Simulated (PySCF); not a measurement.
# C₈H₆S₂: NMR shifts and electronic excitations in gas and solvents, part 2 of 2

PySCF 2.14.0. Atoms count from 0.

## 8. Excited states and response: CAM-B3LYP/def2-SVPD

What the job is given:

```
{"job": {"kind": "uv", "xc": "CAM-B3LYP", "basis": "def2-SVPD", "dynamic": true, "nstates": 6, "ntriplets": 0}, "charge": 0, "multiplicity": 1}
C      2.860585     0.845973    -0.478835
C      3.148912    -0.178140     0.384576
S      1.726023    -0.964443     0.936528
C      0.706537     0.083857     0.003768
C     -0.733190    -0.070689     0.033971
C     -1.491915    -0.984002     0.737257
C     -2.886336    -0.834844     0.519717
C     -3.176739     0.187453    -0.345149
S     -1.755287     0.974306    -0.899733
C      1.466519     0.997472    -0.697563
H      3.623043     1.472309    -0.943181
H      4.125282    -0.515665     0.728839
H     -1.052179    -1.739312     1.390801
H     -3.647512    -1.461390     0.985861
H     -4.153771     0.523341    -0.689135
H      1.028130     1.754481    -1.350017
```

Level: TDDFT CAM-B3LYP/def2-SVPD, vertical, gas phase, core orbitals frozen in the response.

The log of the run:

```text
coarse grid: 15656 points
cycle   1  E = -1104.0363680548  dE =  2.203e+00  |g| = 3.242e-01  |ddm| = 1.025e+01
cycle   2  E = -1104.0507620922  dE = -1.439e-02  |g| = 2.957e-01  |ddm| = 2.050e+00
cycle   3  E = -1104.0711887606  dE = -2.043e-02  |g| = 7.993e-02  |ddm| = 8.944e-01
cycle   4  E = -1104.0727443431  dE = -1.556e-03  |g| = 3.382e-02  |ddm| = 2.731e-01
cycle   5  E = -1104.0730345494  dE = -2.902e-04  |g| = 1.184e-02  |ddm| = 1.194e-01
cycle   6  E = -1104.0730742156  dE = -3.967e-05  |g| = 1.951e-03  |ddm| = 3.413e-02
cycle   7  E = -1104.0730755725  dE = -1.357e-06  |g| = 7.224e-04  |ddm| = 7.661e-03
final grid: 145392 points
cycle   8  E = -1104.2109551731  dE = -3.045e-05  |g| = 3.309e-03  |ddm| = 1.274e-01
cycle   9  E = -1104.2109552177  dE = -4.462e-08  |g| = 3.386e-03  |ddm| = 1.971e-02
cycle  10  E = -1104.2109582901  dE = -3.072e-06  |g| = 2.119e-04  |ddm| = 1.172e-02
cycle  11  E = -1104.2109583025  dE = -1.245e-08  |g| = 1.211e-04  |ddm| = 9.932e-04
cycle  12  E = -1104.2109583066  dE = -4.098e-09  |g| = 3.780e-05  |ddm| = 4.934e-04
cycle  13  E = -1104.2109583070  dE = -3.681e-10  |g| = 1.142e-05  |ddm| = 9.231e-05
converged SCF energy = -1104.2109583070

Static polarisability (au): isotropic 132.378, principal 73.845 132.670 190.619

Singlet excitations
state   eV       nm        f      main configurations
  1   4.0935    302.9   0.37365   H->L 0.96
  2   5.2273    237.2   0.00000   H-1->L 0.84, H->L+3 0.09
  3   5.4783    226.3   0.12419   H-2->L 0.84
  4   5.6290    220.3   0.00090   H->L+2 0.71, H->L+7 0.18
  5   5.7437    215.9   0.00000   H->L+3 0.85, H-1->L 0.09
  6   5.7463    215.8   0.00000   H->L+4 0.65, H->L+11 0.15
```

Run time: 2.9 min. Hardware: 1 thread, shared host.

The orbitals next to the gap, with their largest atomic shares:

| orbital | eV | atoms |
| --- | --- | --- |
| HOMO−3 | -9.41 | C1 16 %, C7 16 %, C4 15 % |
| HOMO−2 | -8.74 | S2 21 %, S8 21 %, C9 10 % |
| HOMO−1 | -8.52 | S8 23 %, S2 22 %, C5 10 % |
| HOMO | -7.13 | C7 14 %, C1 14 %, C4 13 % |
| LUMO | -0.49 | S2 11 %, S8 11 %, C4 11 % |
| LUMO+1 | 1.19 | S2 29 %, S8 27 %, C0 5 % |
| LUMO+2 | 1.20 | S8 37 %, S2 35 %, H14 4 % |

With each of the 6 states as a Gaussian band of 0.4 eV half-width at 1/e, the curve within the window shown has maxima at 303 nm (ε 15,000), 226 nm (ε 5,100) L/(mol cm). Beyond the last state computed it falls off for lack of states. The curve at chosen wavelengths:

| nm | ε (L/mol/cm) |
| --- | --- |
| 205 | 682 |
| 211 | 1911 |
| 217 | 3609 |
| 223 | 4866 |
| 229 | 4923 |
| 235 | 3899 |
| 241 | 2518 |
| 247 | 1417 |
| 253 | 882 |
| 259 | 1007 |
| 265 | 1885 |
| 271 | 3602 |
| 277 | 6101 |
| 282 | 8553 |
| 288 | 11466 |
| 294 | 13768 |
| 300 | 14990 |
| 306 | 14959 |
| 312 | 13819 |
| 318 | 11919 |
| 324 | 9673 |
| 330 | 7438 |
| 336 | 5451 |
| 342 | 3830 |
| 348 | 2591 |
| 354 | 1696 |

Further results of this job:

| property | computed |
| --- | --- |
| dipole moment (D) | 0.00 |
| polarisability (Å³) | 19.62 |
| HOMO–LUMO gap (eV) | 6.64 |
| −ε(HOMO) (eV) | 7.13 |
| C6 with itself (au) | 5835 |

## 9. Excited states and response: CAM-B3LYP/def2-SVPD in chloroform

Settings changed since step 8:

```diff
@@ -1,2 +1,2 @@
-{"job": {"kind": "uv", "xc": "CAM-B3LYP", "basis": "def2-SVPD", "dynamic": true, "nstates": 6, "ntriplets": 0}, "charge": 0, "multiplicity": 1}
+{"job": {"kind": "uv", "xc": "CAM-B3LYP", "basis": "def2-SVPD", "solvent": "chloroform", "nstates": 6, "ntriplets": 0}, "charge": 0, "multiplicity": 1}
 C      2.860585     0.845973    -0.478835
```

Level: TDDFT CAM-B3LYP/def2-SVPD, vertical, IEF-PCM chloroform (non-equilibrium linear response), core orbitals frozen in the response.

The log of the run:

```text
coarse grid: 15656 points
cycle   1  E = -1104.0419221526  dE =  2.198e+00  |g| = 3.203e-01  |ddm| = 1.028e+01
cycle   2  E = -1104.0565157617  dE = -1.459e-02  |g| = 2.888e-01  |ddm| = 1.823e+00
cycle   3  E = -1104.0762895210  dE = -1.977e-02  |g| = 7.215e-02  |ddm| = 8.204e-01
cycle   4  E = -1104.0775940637  dE = -1.305e-03  |g| = 2.931e-02  |ddm| = 2.482e-01
cycle   5  E = -1104.0778173408  dE = -2.233e-04  |g| = 8.958e-03  |ddm| = 1.047e-01
cycle   6  E = -1104.0778405269  dE = -2.319e-05  |g| = 1.460e-03  |ddm| = 2.547e-02
cycle   7  E = -1104.0778414277  dE = -9.008e-07  |g| = 7.267e-04  |ddm| = 5.977e-03
final grid: 145392 points
cycle   8  E = -1104.2156833222  dE = -3.080e-05  |g| = 3.296e-03  |ddm| = 1.265e-01
cycle   9  E = -1104.2156836231  dE = -3.009e-07  |g| = 3.252e-03  |ddm| = 1.936e-02
cycle  10  E = -1104.2156864450  dE = -2.822e-06  |g| = 1.794e-04  |ddm| = 1.053e-02
cycle  11  E = -1104.2156864533  dE = -8.365e-09  |g| = 1.260e-04  |ddm| = 9.083e-04
cycle  12  E = -1104.2156864574  dE = -4.027e-09  |g| = 4.780e-05  |ddm| = 5.105e-04
cycle  13  E = -1104.2156864580  dE = -6.287e-10  |g| = 1.062e-05  |ddm| = 1.298e-04
converged SCF energy = -1104.2156864580

Static polarisability (au): isotropic 173.026, principal 94.353 179.637 245.088

Singlet excitations
state   eV       nm        f      main configurations
  1   3.9816    311.4   0.47329   H->L 0.97
  2   5.2005    238.4   0.00000   H-1->L 0.86
  3   5.4381    228.0   0.19608   H-2->L 0.86
  4   5.6900    217.9   0.00104   H->L+3 0.70, H->L+7 0.19
  5   5.6992    217.5   0.00000   H->L+2 0.86
  6   5.7519    215.6   0.00000   H->L+1 0.63, H->L+4 0.32
```

Wall time 2.3 min (1 thread, shared host).

This run: HOMO -7.12 eV, LUMO -0.49 eV; lowest singlet 3.98 eV.

## 10. Excited states and response: CAM-B3LYP/def2-SVPD in dichloromethane

Settings changed since step 9:

```diff
@@ -1,2 +1,2 @@
-{"job": {"kind": "uv", "xc": "CAM-B3LYP", "basis": "def2-SVPD", "solvent": "chloroform", "nstates": 6, "ntriplets": 0}, "charge": 0, "multiplicity": 1}
+{"job": {"kind": "uv", "xc": "CAM-B3LYP", "basis": "def2-SVPD", "solvent": "dichloromethane", "nstates": 6, "ntriplets": 0}, "charge": 0, "multiplicity": 1}
 C      2.860585     0.845973    -0.478835
```

Method: TDDFT CAM-B3LYP/def2-SVPD, vertical, IEF-PCM dichloromethane (non-equilibrium linear response), core orbitals frozen in the response.

The log of the run:

```text
coarse grid: 15656 points
cycle   1  E = -1104.0430253380  dE =  2.197e+00  |g| = 3.198e-01  |ddm| = 1.028e+01
cycle   2  E = -1104.0577630533  dE = -1.474e-02  |g| = 2.875e-01  |ddm| = 1.789e+00
cycle   3  E = -1104.0773982256  dE = -1.964e-02  |g| = 7.073e-02  |ddm| = 8.100e-01
cycle   4  E = -1104.0786656846  dE = -1.267e-03  |g| = 2.827e-02  |ddm| = 2.436e-01
cycle   5  E = -1104.0788735537  dE = -2.079e-04  |g| = 8.606e-03  |ddm| = 1.017e-01
cycle   6  E = -1104.0788950534  dE = -2.150e-05  |g| = 1.402e-03  |ddm| = 2.435e-02
cycle   7  E = -1104.0788959182  dE = -8.648e-07  |g| = 7.267e-04  |ddm| = 5.723e-03
final grid: 145392 points
cycle   8  E = -1104.2167294707  dE = -3.088e-05  |g| = 3.285e-03  |ddm| = 1.262e-01
cycle   9  E = -1104.2167298219  dE = -3.512e-07  |g| = 3.216e-03  |ddm| = 1.927e-02
cycle  10  E = -1104.2167325782  dE = -2.756e-06  |g| = 1.786e-04  |ddm| = 1.028e-02
cycle  11  E = -1104.2167325862  dE = -7.961e-09  |g| = 1.320e-04  |ddm| = 9.156e-04
cycle  12  E = -1104.2167325906  dE = -4.450e-09  |g| = 4.687e-05  |ddm| = 5.221e-04
cycle  13  E = -1104.2167325913  dE = -6.098e-10  |g| = 9.829e-06  |ddm| = 1.286e-04
converged SCF energy = -1104.2167325913

Static polarisability (au): isotropic 182.824, principal 100.888 191.426 256.159

Singlet excitations
state   eV       nm        f      main configurations
  1   3.9861    311.0   0.46933   H->L 0.97
  2   5.2054    238.2   0.00000   H-1->L 0.86
  3   5.4443    227.7   0.19331   H-2->L 0.86
  4   5.7037    217.4   0.00000   H->L+2 0.86
  5   5.7071    217.2   0.00103   H->L+3 0.70, H->L+7 0.19
  6   5.7328    216.3   0.00000   H->L+1 0.73, H->L+4 0.22
```

Wall time 2.4 min (1 thread, shared host).

Key values: HOMO -7.13 eV, LUMO -0.50 eV; lowest singlet 3.99 eV.

## 11. Run by run: NMR shifts

Shifts (ppm) of some atoms, chosen among heavy atoms and hydrogens apart, means over like atoms, with basis size and wall time:

| run | C3 | C0 | C1 | C5 | H12 | H10 | S2 | functions | time |
| --- | --- | --- | --- | --- | --- | --- | --- | --- | --- |
| PBE0/pcSseg-1 in chloroform | 146.0 | 133.8 | 132.5 | 128.1 | 7.50 | 7.18 | 208 | 214 | 1.7 min |
| PBE0/pcSseg-1 in dichloromethane | 145.9 | 134.2 | 133.0 | 128.5 | 7.54 | 7.22 | 207 | 214 | 96 s |
| PBE0/pcSseg-1 in methanol | 145.9 | 134.5 | 133.4 | 128.8 | 7.57 | 7.26 | 207 | 214 | 91 s |
| WP04/pcSseg-1 in chloroform | 149.3 | 133.8 | 134.9 | 128.1 | 7.11 | 6.86 | 223 | 214 | 99 s |
| wB97X-D/pcSseg-1 in chloroform | 148.1 | 134.7 | 134.9 | 129.3 | 7.51 | 7.17 | 210 | 214 | 2.1 min |

## 12. Run by run: electronic excitations

Excitations and ground-state properties, with basis size and wall time:

| run | lowest singlet (eV) | brightest (eV) | f | gap (eV) | α (Å³) | μ (D) | functions | time |
| --- | --- | --- | --- | --- | --- | --- | --- | --- |
| CAM-B3LYP/def2-SVPD | 4.09 | 4.09 | 0.374 | 6.64 | 19.62 | 0.00 | 262 | 2.9 min |
| CAM-B3LYP/def2-SVPD in chloroform | 3.98 | 3.98 | 0.473 | 6.64 | 25.64 | 0.00 | 262 | 2.3 min |
| CAM-B3LYP/def2-SVPD in dichloromethane | 3.99 | 3.99 | 0.469 | 6.64 | 27.09 | 0.00 | 262 | 2.4 min |

The continuum's effect on the ground state:

| solvent | ε | polarisation energy (Eh) | μ (D) |
| --- | --- | --- | --- |
| chloroform | 4.71 | -0.0052 | 0.00 |
| dichloromethane | 8.93 | -0.0064 | 0.00 |

## 13. Summary of results

What follows sums up all 2 parts.

```
                                                                           quantity                           value
                                                                        point group                             C2h
                                               rotational constants (main isotopes)            2.70, 0.66, 0.53 GHz
¹³C shifts against TMS (PBE0/pcSseg-1, chloroform, means over atoms taken as alike)  146.0, 133.8, 132.5, 128.1 ppm
 ¹H shifts against TMS (PBE0/pcSseg-1, chloroform, means over atoms taken as alike)            7.50, 7.21, 7.18 ppm
³³S shifts against CS2 (PBE0/pcSseg-1, chloroform, means over atoms taken as alike)                         208 ppm
                                               lowest singlet (CAM-B3LYP/def2-SVPD)     4.09 eV (303 nm), f = 0.374
                                      range of the shift of C1 (PBE0/pcSseg-1 runs)              132.5 to 133.4 ppm
                                                        range of the lowest singlet                 3.98 to 4.09 eV
```

Relaxing lowered the energy by 0.063 eV in 3 steps; the close pair that moved most is C3–C4, from 1.428 to 1.448 Å. No frequency check was run at this level, so the end point may be a saddle. At PBE0/pcSseg-1: Shielding is most anisotropic at S2, S8 (span 230 ppm, paramagnetic term -770 ppm). NICS(1)zz of -22 ppm above the planar ring from C0 marks a diatropic (aromatic) ring current. NICS(1)zz of -22 ppm above the planar ring from C4 marks a diatropic (aromatic) ring current. The first singlet state (HOMO→LUMO 0.96) lies at 4.09 eV and is bright. At one level, PBE0/pcSseg-1: In ppm, C1 (with its like atoms) moves most: its shift spreads over 0.9 ppm, from 132.5 (PBE0/pcSseg-1 in chloroform) to 133.4 (PBE0/pcSseg-1 in methanol). Part of that comes from the computed reference. The lowest singlet runs from 3.98 eV (CAM-B3LYP/def2-SVPD in chloroform) to 4.09 eV (CAM-B3LYP/def2-SVPD), while the orbital gap is 6.64 eV. The lowest state need not be the same one in every run. The continuum holds electrostatics alone: no hydrogen bonds to the solvent, and the gas-phase geometry is kept.
